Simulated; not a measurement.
# Sc: a trial structure relaxed, part 2 of 2

Aim: relax a trial structure of Sc and see where it ends.

DFT PBE, scalar-relativistic, plane waves, PAW. The steps go on from the part before.

### 5 Full relaxation

The end of the coarse run is made exact in the group found at a tolerance of 0.06 Å and reduced to its primitive cell.

Contents of input.yaml:

```yaml
crystal:
  lattice:
    - [3.1481311263, 0.0, 0.0]
    - [-1.5740655632, 2.7263615298, 0.0]
    - [0.0, 0.0, 2.8989685378]
  atoms:
    - { symbol: Sc, position: [0.0, 0.0, 0.5], spin: 0.47 }
basis:
  ecutwfc: 420
kpoints:
  mp_grid: { grid: [24, 24, 20] }
hamiltonian:
  xc: pbe
scf:
  occupations: { method: gaussian, width: 0.1 }
output:
  forces: true
  stress: true
  eigenvalues: true
  populations: true
  write_density: true
  write_potential: true
  elf: true
  volumetric_format: npy
magnetization:
  spin_polarized: true
relax:
  adjacent_minimum: "off"
  f_tol: 0.01
  max_steps: 80
  cell: { stress_tol: 0.05 }
```

Run with:

```bash
$ dft run input.yaml --threads 1 --pin off --max-ram 2560MiB --backend cpu --events-out ev --progress --plain --runs-dir out
```

Log:

```text
Warning: RAYON_NUM_THREADS=1 ignored (pool sized by the plan → 1); use --threads N
Engine: dft, aarch64-unknown-linux-gnu
Pseudopotentials: kind: paw
Pseudopotential: Sc, paw, valence charge 11, recommended cutoff 420 eV (normal), Sc.paw
Functional definition: PBE
  parameter kappa = 0.804
  parameter beta = 0.06672455060314922
  exchange = pbe_x(kappa = kappa, mu = beta*pi^2/3)
  correlation = pbe_c(beta = beta)
Crystal: 1 atoms, lattice volume = 24.882 Å³
Basis set: ecut = 420 eV, 465 PW (Γ), exchange–correlation on 48×48×40 points (8 copies of the dense FFT grid, shifted against one another)
Bands: 10, of which v1, the nominal top of the filled ones, is band 6 counted from 1 (5 counted from 0)
Symmetry: 24 space group operations
Space group: P6/mmm (ITA 191), of the structure as read, at distance tolerance 2.9e-5 Å
Magnetic group: BNS 191.233 (UNI 1463), of the structure as read, at distance tolerance 2.9e-5 Å
k-points: 671 of 11520
Non-local potential: Sc, projectors of the file, l = 0: 3, l = 1: 2, l = 2: 3, l = 3: 1
PAW form: soft (Blöchl's): semilocal exchange-correlation on the pseudo side does not see the compensation charge
PAW one-centre angular grid: Sc, 590 points (default); XC on 64 Gauss nodes
Initial density: superposition of atomic densities (chi_scale 0.1, normalization cell)
Starting moments: Σ|m| = 0.47 μB on 1 of 1 site
Initial wavefunctions: pseudopotential atomic-orbital guess
Functional: x = pbe(κ = 0.804, μ = 0.2195149727645171), c = pbe(β = 0.06672455060314922)
iter 1 solved again at ethr=1.96e-3 eV; its pass at ethr=3.10e-3 eV (dr2=2.16e-1 eV) is discarded
SCF iter   1: F=—  HF=-2135.425087 eV  |F-HF|=—  |Δ(HF+E_count)|=         —  Δρ=1.82e-2 (↑1.82e-2 ↓8.25e-3)  dr2=2.17e-1  dr2_m=1.48e-2  M=0.380 μB ∫|m|=0.380 μB  β_m=0.30  ethr=1.96e-3  ⟨swp⟩=1.0  Hψ=91998  notcnv=0
Mixer restart at iter 1: flushing history
preconditioner: auto → none  [metal: Δε(μ)=0.000 eV  Ē_g=4.129 eV  σ=0.100 eV  W_gap=0.00  n_scr=8 (ndim 8)  ℏωp=12.9 eV  f_vac=0.000  D(μ)=1.88/eV (n_scr^D=20)  sad-step TF]
SCF iter   2: F=—  HF=-2135.402841 eV  |F-HF|=—  |Δ(HF+E_count)|=         —  Δρ=1.67e-2 (↑1.67e-2 ↓7.95e-3)  dr2=1.21e-1  dr2_m=2.22e-2  M=0.222 μB ∫|m|=0.222 μB  β_m=0.30  ethr=1.96e-3  ⟨swp⟩=2.0  Hψ=19017  notcnv=0
Mixer restart at iter 2: flushing history
SCF iter   3: F=—  HF=-2135.361671 eV  |F-HF|=—  |Δ(HF+E_count)|=   4.12e-2  Δρ=7.95e-3 (↑7.95e-3 ↓6.29e-3)  dr2=2.28e-2  dr2_m=8.23e-3  M=0.251 μB ∫|m|=0.251 μB  β_m=0.42  ethr=1.10e-3  ⟨swp⟩=2.1  Hψ=20485  notcnv=0
SCF iter   4: F=—  HF=-2135.373613 eV  |F-HF|=—  |Δ(HF+E_count)|=   1.19e-2  Δρ=2.64e-3 (↑1.64e-3 ↓2.64e-3)  dr2=1.53e-3  dr2_m=5.87e-4  M=0.297 μB ∫|m|=0.297 μB  β_m=0.59  ethr=2.07e-4  ⟨swp⟩=2.0  Hψ=20614  notcnv=0
SCF iter   5: F=—  HF=-2135.386864 eV  |F-HF|=—  |Δ(HF+E_count)|=   1.33e-2  Δρ=1.81e-3 (↑1.81e-3 ↓1.23e-3)  dr2=2.24e-4  dr2_m=4.89e-4  M=0.349 μB ∫|m|=0.349 μB  β_m=0.80  ethr=1.39e-5  ⟨swp⟩=2.0  Hψ=26635  notcnv=0
SCF iter   6: F=—  HF=-2135.390020 eV  |F-HF|=—  |Δ(HF+E_count)|=   3.16e-3  Δρ=2.10e-3 (↑2.10e-3 ↓1.56e-3)  dr2=2.22e-4  dr2_m=7.38e-4  M=0.428 μB ∫|m|=0.428 μB  β_m=0.21  ethr=2.04e-6  ⟨swp⟩=2.0  Hψ=21194  notcnv=0
SCF iter   7: F=—  HF=-2135.390195 eV  |F-HF|=—  |Δ(HF+E_count)|=   1.75e-4  Δρ=1.18e-3 (↑1.18e-3 ↓1.06e-3)  dr2=5.66e-5  dr2_m=2.69e-4  M=0.464 μB ∫|m|=0.464 μB  β_m=0.53  ethr=2.02e-6  ⟨swp⟩=2.5  Hψ=19813  notcnv=0
SCF iter   8: F=—  HF=-2135.392945 eV  |F-HF|=—  |Δ(HF+E_count)|=   2.75e-3  Δρ=5.42e-4 (↑3.66e-4 ↓5.42e-4)  dr2=4.90e-5  dr2_m=3.54e-5  M=0.626 μB ∫|m|=0.626 μB  β_m=0.96  ethr=5.14e-7  ⟨swp⟩=2.7  Hψ=23509  notcnv=0
SCF iter   9: F=—  HF=-2135.393631 eV  |F-HF|=—  |Δ(HF+E_count)|=   6.86e-4  Δρ=3.92e-4 (↑2.90e-4 ↓3.92e-4)  dr2=4.33e-5  dr2_m=1.91e-5  M=0.660 μB ∫|m|=0.660 μB  β_m=0.98  ethr=4.46e-7  ⟨swp⟩=2.0  Hψ=20129  notcnv=0
SCF iter  10: F=—  HF=-2135.393794 eV  |F-HF|=—  |Δ(HF+E_count)|=   1.63e-4  Δρ=5.05e-4 (↑5.05e-4 ↓4.77e-4)  dr2=8.17e-6  dr2_m=5.31e-5  M=0.671 μB ∫|m|=0.671 μB  β_m=0.77  ethr=3.94e-7  ⟨swp⟩=2.2  Hψ=20432  notcnv=0
SCF iter  11: F=—  HF=-2135.393871 eV  |F-HF|=—  |Δ(HF+E_count)|=   7.76e-5  Δρ=3.45e-4 (↑2.86e-4 ↓3.45e-4)  dr2=2.24e-6  dr2_m=2.20e-5  M=0.693 μB ∫|m|=0.693 μB  β_m=0.89  ethr=7.43e-8  ⟨swp⟩=2.0  Hψ=20685  notcnv=0
SCF iter  12: F=—  HF=-2135.393884 eV  |F-HF|=—  |Δ(HF+E_count)|=   1.31e-5  Δρ=2.11e-4 (↑1.93e-4 ↓2.11e-4)  dr2=3.03e-7  dr2_m=9.27e-6  M=0.719 μB ∫|m|=0.719 μB  β_m=0.94  ethr=2.04e-8  ⟨swp⟩=2.7  Hψ=22455  notcnv=0
SCF iter  13: F=—  HF=-2135.393893 eV  |F-HF|=—  |Δ(HF+E_count)|=   8.16e-6  Δρ=4.22e-5 (↑4.22e-5 ↓2.10e-5)  dr2=3.60e-7  dr2_m=1.60e-7  M=0.709 μB ∫|m|=0.709 μB  β_m=0.74  ethr=2.75e-9  ⟨swp⟩=2.6  Hψ=22270  notcnv=0
SCF iter  14: F=—  HF=-2135.393891 eV  |F-HF|=—  |Δ(HF+E_count)|=   1.18e-6  Δρ=7.05e-5 (↑5.75e-5 ↓7.05e-5)  dr2=1.05e-7  dr2_m=9.23e-7  M=0.705 μB ∫|m|=0.705 μB  β_m=0.87  ethr=2.75e-9  ⟨swp⟩=2.0  Hψ=21224  notcnv=0
SCF iter  15: F=—  HF=-2135.393893 eV  |F-HF|=—  |Δ(HF+E_count)|=   1.42e-6  Δρ=1.97e-5 (↑1.52e-5 ↓1.97e-5)  dr2=1.14e-8  dr2_m=6.82e-8  M=0.709 μB ∫|m|=0.709 μB  β_m=0.93  ethr=9.53e-10  ⟨swp⟩=2.0  Hψ=21269  notcnv=0
SCF iter  16: F=—  HF=-2135.393893 eV  |F-HF|=—  |Δ(HF+E_count)|=   1.16e-7  Δρ=4.63e-6 (↑3.76e-6 ↓4.63e-6)  dr2=3.67e-10  dr2_m=3.96e-9  M=0.710 μB ∫|m|=0.710 μB  β_m=0.93  ethr=1.03e-10  ⟨swp⟩=2.0  Hψ=21240  notcnv=0
SCF iter  17: F=—  HF=-2135.393893 eV  |F-HF|=—  |Δ(HF+E_count)|=   6.82e-9  Δρ=4.34e-7 (↑2.49e-7 ↓4.34e-7)  dr2=1.94e-11  dr2_m=2.49e-11  M=0.710 μB ∫|m|=0.710 μB  β_m=0.93  ethr=3.34e-12  ⟨swp⟩=2.4  Hψ=21822  notcnv=0
iter 18 did not close the SCF: its close was put off until two iterations running show no level that it waits for move by more than its bar (scf_convergence_deferred on its scf_iter line)
SCF iter  18: F=-2135.393893 eV  HF=-2135.393893 eV  |F-HF|=0.00e0  |Δ(HF+E_count)|=  5.18e-11  Δρ=6.59e-8 (↑6.59e-8 ↓4.38e-8)  dr2=6.00e-13  dr2_m=5.95e-13  M=0.710 μB ∫|m|=0.710 μB  β_m=0.88  ethr=1.00e-12  ⟨swp⟩=3.0  Hψ=50304  notcnv=0
iter 19 did not close the SCF: its close was put off until two iterations running show no level that it waits for move by more than its bar (scf_convergence_deferred on its scf_iter line)
SCF iter  19: F=-2135.393893 eV  HF=-2135.393893 eV  |F-HF|=4.55e-13  |Δ(HF+E_count)|=  1.36e-12  Δρ=2.17e-8 (↑2.17e-8 ↓1.24e-8)  dr2=1.32e-13  dr2_m=3.86e-14  M=0.710 μB ∫|m|=0.710 μB  β_m=0.71  ethr=1.00e-12  ⟨swp⟩=3.0  Hψ=47217  notcnv=0
SCF iter  20: F=-2135.393893 eV  HF=-2135.393893 eV  |F-HF|=0.00e0  |Δ(HF+E_count)|=    0.00e0  Δρ=6.37e-9 (↑6.37e-9 ↓5.73e-9)  dr2=3.82e-15  dr2_m=7.54e-15  M=0.710 μB ∫|m|=0.710 μB  ethr=1.00e-12  ⟨swp⟩=2.2  Hψ=39915  notcnv=0
the search or the solves at the SCF's close seem to have found levels that the self-consistency loop had missed (the run counts 3). By its estimate they hold under 1e-12 electrons; where the run keeps them, the occupations were computed again with them
SCF 1 converged in 20 iterations: F = -2135.393893 eV  dr2 = 3.82e-15
relax step   1: F+E_penalty+E_count = -2135.39389292 eV  Δ(F+E_penalty+E_count) = +0.000e0 eV  max|allowed force component| = 0.000e0 eV/Å  Δτ_max = 0.0000 Å  P = +0.836 GPa  Ω = 24.882 Å³  (20 SCF iters, accepted)
[... 20 lines left out ...]
relax step   2: F+E_penalty+E_count = -2135.39677129 eV  Δ(F+E_penalty+E_count) = -2.878e-3 eV  max|allowed force component| = 0.000e0 eV/Å  Δτ_max = 0.0000 Å  P = +0.029 GPa  Ω = 25.350 Å³  energy of the carried Pulay correction = -7.190e-5 eV  (10 SCF iters, dr2 threshold 1.00e-7 eV, accepted)
[... 15 lines left out ...]
relax step   3: F+E_penalty+E_count = -2135.39851294 eV  Δ(F+E_penalty+E_count) = -1.742e-3 eV  max|allowed force component| = 0.000e0 eV/Å  Δτ_max = 0.0000 Å  P = -0.146 GPa  Ω = 25.487 Å³  energy of the carried Pulay correction = -9.183e-5 eV  (9 SCF iters, dr2 threshold 1.00e-7 eV, accepted)
[... 13 lines left out ...]
relax step   4: F+E_penalty+E_count = -2135.39856486 eV  Δ(F+E_penalty+E_count) = -5.193e-5 eV  max|allowed force component| = 0.000e0 eV/Å  Δτ_max = 0.0000 Å  P = -0.012 GPa  Ω = 25.412 Å³  energy of the carried Pulay correction = -8.047e-5 eV  (7 SCF iters, dr2 threshold 7.32e-8 eV, accepted)
[... 12 lines left out ...]
relax step   5: F+E_penalty+E_count = -2135.39864195 eV  Δ(F+E_penalty+E_count) = -7.708e-5 eV  max|allowed force component| = 0.000e0 eV/Å  Δτ_max = 0.0000 Å  P = -0.014 GPa  Ω = 25.412 Å³  stress off target by 3.05e-2 GPa  SCF on the basis re-selected at this cell (its energy is not comparable with the rows above)  (8 SCF iters)
basis re-selected at this cell: Δ(F+E_penalty+E_count) = -7.708e-5 eV, ΔP = -0.002 GPa vs the last step (what re-selecting the basis moved, of the pressure what is left beyond the Pulay correction that the steps carried, after the strain that the cell walked since its last selection, with what the two solves' SCF thresholds leave and, on support functions, any second-order correction that the steps lacked; it is no measure of the basis error at this ecutwfc). This SCF's stress stands 3.05e-2 GPa from its target on what of the cell is left free (relax.cell.stress_tol is 5.00e-2 GPa) and its largest allowed force component is 0.00e0 eV/Å (relax.f_tol is 1.00e-2 eV/Å): within both
SCF converged after 8 iterations
Magnetization: 0.7597 μB (5.8799 up, 5.1201 down)
Absolute magnetization: 0.7597 μB (∫|ρ↑−ρ↓|, with the PAW one-centre terms)
Spin contamination: 0.0024 ħ² per cell (⟨S²⟩ above its minimum at these occupations)
Per-site moments (μB) at R_I (Å): [(0.4905740555510332, 1.2336846869626514)]
Free energy (F): -2135.398642 eV
Harris-Foulkes:  -2135.398642 eV  (|F-HF|=0.00e0)
Internal energy: -2135.389582 eV  (E = F + TS)
E sigma→0 (E₀):  -2135.394112 eV
Entropy (-TS):   -0.009060 eV (-9.060 meV/atom)
Fermi energy:    8.945448 eV
--- Per-component energies (eV) ---
  E_band       = -173.343016
  E_kinetic    = 260.643961
  E_local      = -872.995314  (includes V_loc(G=0)·N_el)
  E_nonlocal   = 84.220401
  E_hartree    = 300.081288
  E_xc         = -103.981865
  E_vxc        = -128.690094  (∫ρ·V_xc dr)
  E_paw        = -955.889641  (= ΣΔE_a)
  E_vpaw       = -116.684536  (= ΣTr[D̂ρ^β])
  E_aug_tail   = 0.000010  (compensation charges beyond the density's cutoff)
  E_ewald      = -847.468422
  E_smearing   = -0.009060  (= −TS)
  E_closure    = 0.000000  (closes the sum)
  Σ components = -2135.398642   (vs F -2135.398642, Δ=0.00e0)
--- Forces (eV/Å), atoms counted from 1 ---
  atom   1  Sc     0.00000000    -0.00000000     0.00000000
  max |Σ_I F_I| component: 3.29e-32 eV/Å
--- Stress (GPa, compression-positive) ---
       -0.005510      -0.000000      -0.000000
       -0.000000      -0.005510      -0.000000
       -0.000000      -0.000000      -0.030483
  P = ⅓ Tr σ = -0.0138 GPa (-0.138 kbar)
--- Band table (eV; the first three rows and the last of 1342) ---
  k-point 0 ↑: bands = ["-40.8016", "-19.2116", "-19.1805", "-19.1805", "3.6591", "8.2552", "10.2375", "10.2375", "12.7075", "12.7075"]
  k-point 1 ↑: bands = ["-40.8002", "-19.2237", "-19.1795", "-19.1795", "3.7077", "8.2832", "10.2467", "10.2467", "12.6689", "12.6689"]
  k-point 2 ↑: bands = ["-40.7961", "-19.2589", "-19.1766", "-19.1766", "3.8516", "8.3631", "10.2732", "10.2732", "12.5591", "12.5591"]
  k-point 670 ↓: bands = ["-40.2937", "-19.2388", "-19.0297", "-19.0297", "8.7657", "8.7657", "10.6770", "10.6770", "13.5495", "15.8109"]
--- Relaxed structure (4 steps of the walk, 4 accepted, 1 SCFs on fresh bases) ---
  F+E_penalty+E_count = -2135.39864195 eV   max|allowed force component| = 0.000e0 eV/Å   (the final SCF, on the basis selected at the relaxed cell)
  cell:  # Å, volume = 25.4116 Å³
    - [3.1322822028080664, 2.87221776623368e-11, 0.0]
    - [-1.5661411014289073, 2.7126359594393055, 0.0]
    - [0.0, 0.0, 2.990750756273094]
  atoms:
    - { symbol: Sc, position: [0.0, 0.0, 0.5] }
--- Löwdin populations: 1 site ---
  site symbol       q [e]    m [muB]
     0     Sc     10.8520     0.7095
  spilling = 0.013458 (of n_electrons = 11.000000)
```

It took 4.5 min on 1 thread of Arm Neoverse N1, shared host; peak memory 0.61 GiB.

Relaxation path:

| step | E - E(step 1) (eV/cell) | largest force component (eV/Å) | pressure (GPa) | volume (Å³) |
| --- | --- | --- | --- | --- |
| 1 | 0.0000 | 0.0000 | 0.84 | 24.88 |
| 2 | -0.0029 | 0.0000 | 0.03 | 25.35 |
| 3 | -0.0046 | 0.0000 | -0.15 | 25.49 |
| 4 | -0.0047 | 0.0000 | -0.01 | 25.41 |
| 5 | -0.0047 | 0.0000 | -0.01 | 25.41 |

Step 1 is the start. Step 5 repeats the geometry before it on a plane-wave basis chosen anew for that cell, so its energy need not be comparable with the rows above.

|  | before | after | change |
| --- | --- | --- | --- |
| a (Å) | 3.148 | 3.132 | -0.5 % |
| b (Å) | 3.148 | 3.132 | -0.5 % |
| c (Å) | 2.899 | 2.991 | +3.2 % |
| volume (Å³/atom) | 24.88 | 25.41 | +2.1 % |
| shortest distance (Å) | 2.899 | 2.991 | +3.2 % |
| space group (0.01 Å) | P6/mmm | P6/mmm | same |

The run keeps the 24 symmetry operations of the start, so it could not have lowered the symmetry.

Per atom:

```
atom  moment in the atom's sphere (μB)  Löwdin electrons
 Sc1                              0.49             10.85
```

Density in a lattice plane of the grid's cell (edges 3.13 and 2.99 Å, at 0.000 of the third edge), which holds Sc.

Values in e/Å³, 12 rows by 12 columns:
```
0.14 0.14 0.12 0.11 0.10 0.10 0.10 0.10 0.10 0.11 0.12 0.14
0.41 0.33 0.21 0.14 0.11 0.10 0.10 0.10 0.11 0.14 0.21 0.33
1.65 1.26 0.63 0.24 0.14 0.11 0.11 0.11 0.14 0.24 0.63 1.26
4.61 3.63 1.80 0.51 0.19 0.13 0.11 0.13 0.19 0.51 1.80 3.63
6.99 6.04 3.41 0.96 0.27 0.14 0.12 0.14 0.27 0.96 3.41 6.04
7.44 6.78 4.11 1.20 0.31 0.15 0.12 0.15 0.31 1.20 4.11 6.78
6.99 6.04 3.41 0.96 0.27 0.14 0.12 0.14 0.27 0.96 3.41 6.04
4.61 3.63 1.80 0.51 0.19 0.13 0.11 0.13 0.19 0.51 1.80 3.63
1.65 1.26 0.63 0.24 0.14 0.11 0.11 0.11 0.14 0.24 0.63 1.26
0.41 0.33 0.21 0.14 0.11 0.10 0.10 0.10 0.11 0.14 0.21 0.33
0.14 0.14 0.12 0.11 0.10 0.10 0.10 0.10 0.10 0.11 0.12 0.14
0.11 0.11 0.10 0.10 0.10 0.10 0.10 0.10 0.10 0.10 0.10 0.11
```
Columns run along the first of these edges and rows up along the second, over one cell in 12 and 12 even steps from the bottom left corner. Atoms in the plane (fractional): Sc at (0.00, 0.50).

ELF in the same plane.

Ten even steps from ' ' (0.03) to '@' (0.73):
```
      ....::--==++**##%%%%%%##**++==--::....    
        ....::--==++**######**++==--::....      
::......    ..::--==++**##**++==--::..    ......
++====::....  ....--==++**++==--....  ....::====
%%%%##**==::......::--==++==--::......::==**##%%
@@@@@@@@##++::......::--==--::......::++##@@@@@@
%%@@@@@@@@##==::....::::--::::....::==##@@@@@@@@
==**##@@@@%%**--..  ..::--::..  ..--**%%@@@@##**
..::++%%@@@@##==::  ..::::::..  ::==##@@@@%%++::
  ..==%%@@@@%%==::  ..::::::..  ::==%%@@@@%%==..
..::++%%@@@@##==::  ..::::::..  ::==##@@@@%%++::
==**##@@@@%%**--..  ..::--::..  ..--**%%@@@@##**
%%@@@@@@@@##==::....::::--::::....::==##@@@@@@@@
@@@@@@@@##++::......::--==--::......::++##@@@@@@
%%%%##**==::......::--==++==--::......::==**##%%
++====::....  ....--==++**++==--....  ....::====
::......    ..::--==++**##**++==--::..    ......
        ....::--==++**######**++==--::....      
      ....::--==++**##%%%%%%##**++==--::....    
    ....::--==++**##%%%%%%%%%%##**++==--::....  
```
Columns run along the first of these edges and rows up along the second, over one cell in 24 and 20 even steps from the bottom left corner. Atoms in the plane (fractional): Sc at (0.00, 0.50).

Both are smooth fields of the valence electrons: close to the nuclei they are not physical.

Spin density (up less down) in a lattice plane of the grid's cell (edges 3.13 and 2.99 Å, at 0.000 of the third edge), which holds Sc.

Values in e/Å³, 12 rows by 12 columns:
```
0.04 0.03 0.02 0.01 0.01 0.01 0.01 0.01 0.01 0.01 0.02 0.03
0.06 0.05 0.02 0.01 0.01 0.01 0.01 0.01 0.01 0.01 0.02 0.05
0.13 0.08 0.03 0.01 0.01 0.02 0.02 0.02 0.01 0.01 0.03 0.08
0.19 0.11 0.04 0.02 0.03 0.03 0.03 0.03 0.03 0.02 0.04 0.11
0.24 0.17 0.10 0.06 0.04 0.04 0.04 0.04 0.04 0.06 0.10 0.17
0.28 0.22 0.15 0.09 0.05 0.04 0.04 0.04 0.05 0.09 0.15 0.22
0.24 0.17 0.10 0.06 0.04 0.04 0.04 0.04 0.04 0.06 0.10 0.17
0.19 0.11 0.04 0.02 0.03 0.03 0.03 0.03 0.03 0.02 0.04 0.11
0.13 0.08 0.03 0.01 0.01 0.02 0.02 0.02 0.01 0.01 0.03 0.08
0.06 0.05 0.02 0.01 0.01 0.01 0.01 0.01 0.01 0.01 0.02 0.05
0.04 0.03 0.02 0.01 0.01 0.01 0.01 0.01 0.01 0.01 0.02 0.03
0.03 0.03 0.02 0.01 0.01 0.01 0.01 0.01 0.01 0.01 0.02 0.03
```
Columns run along the first of these edges and rows up along the second, over one cell in 12 and 12 even steps from the bottom left corner. Atoms in the plane (fractional): Sc at (0.00, 0.50).

Outside the cores ELF peaks at 0.67 between the atoms, 2.3 Å from Sc.

### 6 Outcome

This closing draws on all 2 parts. Changes of volume or cell count from the first structure of part 1.

```
                              quantity                                                                       value
symmetry at the end (tolerance 0.05 Å)                                                space group P6/mmm (No. 191)
                     conventional cell  a = 3.132 Å, b = 3.132 Å, c = 2.991 Å, α = 90.00°, β = 90.00°, γ = 120.00°
                                volume                                                               25.41 Å³/atom
        energy over the standard state                                                               +0.42 eV/atom
                       gap on the mesh                                                                none (metal)
                          total moment                                                                0.76 μB/cell
```

**Reading.** The symmetry goes from space group Cmmm (No. 65) to space group P6/mmm (No. 191), and the volume per atom shrinks by 12.2 % from the first guess. It lies above the element's standard state, so it is metastable at best. No finished test with a distortion of lower symmetry is shown, so the end may be a saddle point. Other magnetic orders were not searched.
